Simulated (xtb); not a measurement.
# WF6 (tungsten hexafluoride) at GFN2-xTB

Aim: the energy change on altering one bond length of WF6 (tungsten hexafluoride) at GFN2-xTB, from 2 runs. 

The calculation is run with xtb 6.7.1 later snapshot.

4 further runs of the same task are left out: 4 set aside as unsound or not needed.

**1. The structure to begin with**

The species is WF6 (7 atoms), meant as a singlet with charge 0. SMILES: `[F][W]([F])([F])([F])([F])[F]`. Geometry: a GFN2-xTB relaxation, a rough one for these elements and not checked as a minimum.

Bond lengths: F1–W2 1.837 Å, W2–F3 1.837 Å, W2–F4 1.838 Å, W2–F5 1.837 Å, W2–F6 1.837 Å, W2–F7 1.837 Å. Some angles: F1–W2–F3 90.1°, F1–W2–F4 89.9°, F1–W2–F5 90.0°, F1–W2–F6 89.9°, F1–W2–F7 179.8°, F3–W2–F4 89.9°, F3–W2–F5 179.8°, F3–W2–F6 89.9°, F3–W2–F7 90.0°, F4–W2–F5 90.1°.

**2. Energy and gradient at GFN2-xTB**

The input, geom.xyz:

```xyz
7

F     -1.05402    -0.12182    -1.49990
W      0.00022     0.00000    -0.00011
F     -1.44234    -0.42813     1.05428
F      0.41526    -1.78383    -0.15017
F      1.44603     0.42712    -1.05030
F     -0.42257     1.78176     0.14883
F      1.05742     0.12488     1.49736
```

The run is started by

```bash
$ xtb geom.xyz --chrg 0 --uhf 0 --grad --json | tee xtb.out
```

What it wrote:

```text
* xtb version 6.7.1
[...]
          :  # basis functions                  34          :
[...]
          :  # electrons                        48          :
[...]
          :  Hamiltonian                  GFN2-xTB          :
[...]
          :  net charge                          0          :
          :  unpaired electrons                  0          :
[...]
   *** convergence criteria satisfied after 17 iterations ***
[...]
         ::                     SUMMARY                     ::
         :::::::::::::::::::::::::::::::::::::::::::::::::::::
         :: total energy             -31.307738511654 Eh    ::
         :: gradient norm              0.000180829417 Eh/a0 ::
         :: HOMO-LUMO gap              7.363715493715 eV    ::
         ::.................................................::
         :: SCC energy               -31.333931997999 Eh    ::
         :: -> isotropic ES           -0.283615954962 Eh    ::
         :: -> anisotropic ES         -0.001765268949 Eh    ::
         :: -> anisotropic XC         -0.001519253516 Eh    ::
         :: -> dispersion             -0.004405275535 Eh    ::
         :: repulsion energy           0.026193486345 Eh    ::
         :: add. restraining           0.000000000000 Eh    ::
         :: total charge               0.000000000000 e     ::
         :::::::::::::::::::::::::::::::::::::::::::::::::::::
[...]
        24        2.0000           -0.5736299             -15.6093 (HOMO)
        25                         -0.3030183              -8.2455 (LUMO)
[...]
     #   Z          covCN         q      C6AA      α(0)
     1   9          0.759    -0.349    12.902     4.242
     2  74          4.556     2.096   292.789    37.739
     3   9          0.759    -0.349    12.902     4.243
     4   9          0.759    -0.349    12.902     4.242
     5   9          0.759    -0.349    12.901     4.242
     6   9          0.759    -0.349    12.902     4.243
     7   9          0.759    -0.349    12.901     4.242
[...]
molecular dipole:
                 x           y           z       tot (Debye)
 q only:        0.001       0.000      -0.001
   full:        0.002       0.000      -0.001       0.006
molecular quadrupole (traceless):
[...]
          | TOTAL ENERGY              -31.307738511654 Eh   |
          | GRADIENT NORM               0.000180829417 Eh/α |
          | HOMO-LUMO GAP               7.363715493715 eV   |
           -------------------------------------------------
[...]
```

Standard error:

```text
normal termination of xtb
```

Run time: 0.022 s. Hardware: 1 thread of Arm Neoverse V2, shared host.

**3. The distorted shape, same level**

The input, coord:

```
$coord angs
    -1.2708890    -0.1858870    -1.3423730  F
    -0.2166490    -0.0640670     0.1574170  W
    -1.6592090    -0.4921970     1.2118070  F
     0.1983910    -1.8478970     0.0073570  F
     1.4460300     0.4271200    -1.0503000  F
    -0.6394390     1.7176930     0.3063570  F
     0.8405510     0.0608130     1.6548870  F
$end
```

The run is started by

```bash
$ xtb coord --grad --json --gfn 2 > out.txt 2> xtb.err
```

What it wrote:

```text
* xtb version 6.7.1
[...]
          :  # basis functions                  34          :
[...]
          :  # electrons                        48          :
[...]
          :  Hamiltonian                  GFN2-xTB          :
[...]
          :  net charge                          0          :
          :  unpaired electrons                  0          :
[...]
   *** convergence criteria satisfied after 19 iterations ***
[...]
         ::                     SUMMARY                     ::
         :::::::::::::::::::::::::::::::::::::::::::::::::::::
         :: total energy             -31.296659126346 Eh    ::
         :: gradient norm              0.046076740087 Eh/a0 ::
         :: HOMO-LUMO gap              6.070034389649 eV    ::
         ::.................................................::
         :: SCC energy               -31.318839867059 Eh    ::
         :: -> isotropic ES           -0.287223655723 Eh    ::
         :: -> anisotropic ES         -0.001665483112 Eh    ::
         :: -> anisotropic XC         -0.002455305109 Eh    ::
         :: -> dispersion             -0.004351143932 Eh    ::
         :: repulsion energy           0.022180740713 Eh    ::
         :: add. restraining           0.000000000000 Eh    ::
         :: total charge               0.000000000000 e     ::
         :::::::::::::::::::::::::::::::::::::::::::::::::::::
[...]
        24        2.0000           -0.5397023             -14.6860 (HOMO)
        25                         -0.3166326              -8.6160 (LUMO)
[...]
     #   Z          covCN         q      C6AA      α(0)
     1   9          0.759    -0.338    12.766     4.220
     2  74          4.518     2.098   292.645    37.730
     3   9          0.759    -0.368    13.122     4.279
     4   9          0.759    -0.338    12.766     4.220
     5   9          0.721    -0.379    13.264     4.301
     6   9          0.759    -0.338    12.766     4.220
     7   9          0.759    -0.338    12.765     4.220
[...]
molecular dipole:
                 x           y           z       tot (Debye)
 q only:       -0.184      -0.055       0.134
   full:       -0.357      -0.106       0.260       1.155
molecular quadrupole (traceless):
[...]
          | TOTAL ENERGY              -31.296659126346 Eh   |
          | GRADIENT NORM               0.046076740087 Eh/α |
          | HOMO-LUMO GAP               6.070034389649 eV   |
           -------------------------------------------------
[...]
```

Standard error:

```text
normal termination of xtb
```

It took 0.022 s on 1 thread of Arm Neoverse V2, shared host.

**4. Outcome**

Level: GFN2-xTB.

| quantity | value |
| --- | --- |
| first shape: total energy | -31.30774 Eh |
| first shape: dipole moment | 0.01 D |
| first shape: HOMO energy | -15.61 eV |
| first shape: LUMO energy | -8.25 eV |
| first shape: HOMO–LUMO gap | 7.36 eV |
| first shape: dispersion energy | -11.57 kJ/mol |
| first shape: largest force on an atom | 0.006 eV/Å |
| first shape: mean polarisability (D4 model) | 63.2 bohr³ |
| distorted shape: total energy | -31.29666 Eh |
| distorted shape: dipole moment | 1.16 D |
| distorted shape: HOMO energy | -14.69 eV |
| distorted shape: LUMO energy | -8.62 eV |
| distorted shape: HOMO–LUMO gap | 6.07 eV |
| distorted shape: dispersion energy | -11.42 kJ/mol |
| distorted shape: largest force on an atom | 1.888 eV/Å |
| distorted shape: mean polarisability (D4 model) | 63.2 bohr³ |
| energy change with the W2–F5 bond stretched from 1.837 to 2.113 Å | 0.301 eV |

In words: With the W2–F5 bond stretched from 1.837 to 2.113 Å the energy rises by 0.30 eV (29.1 kJ/mol).
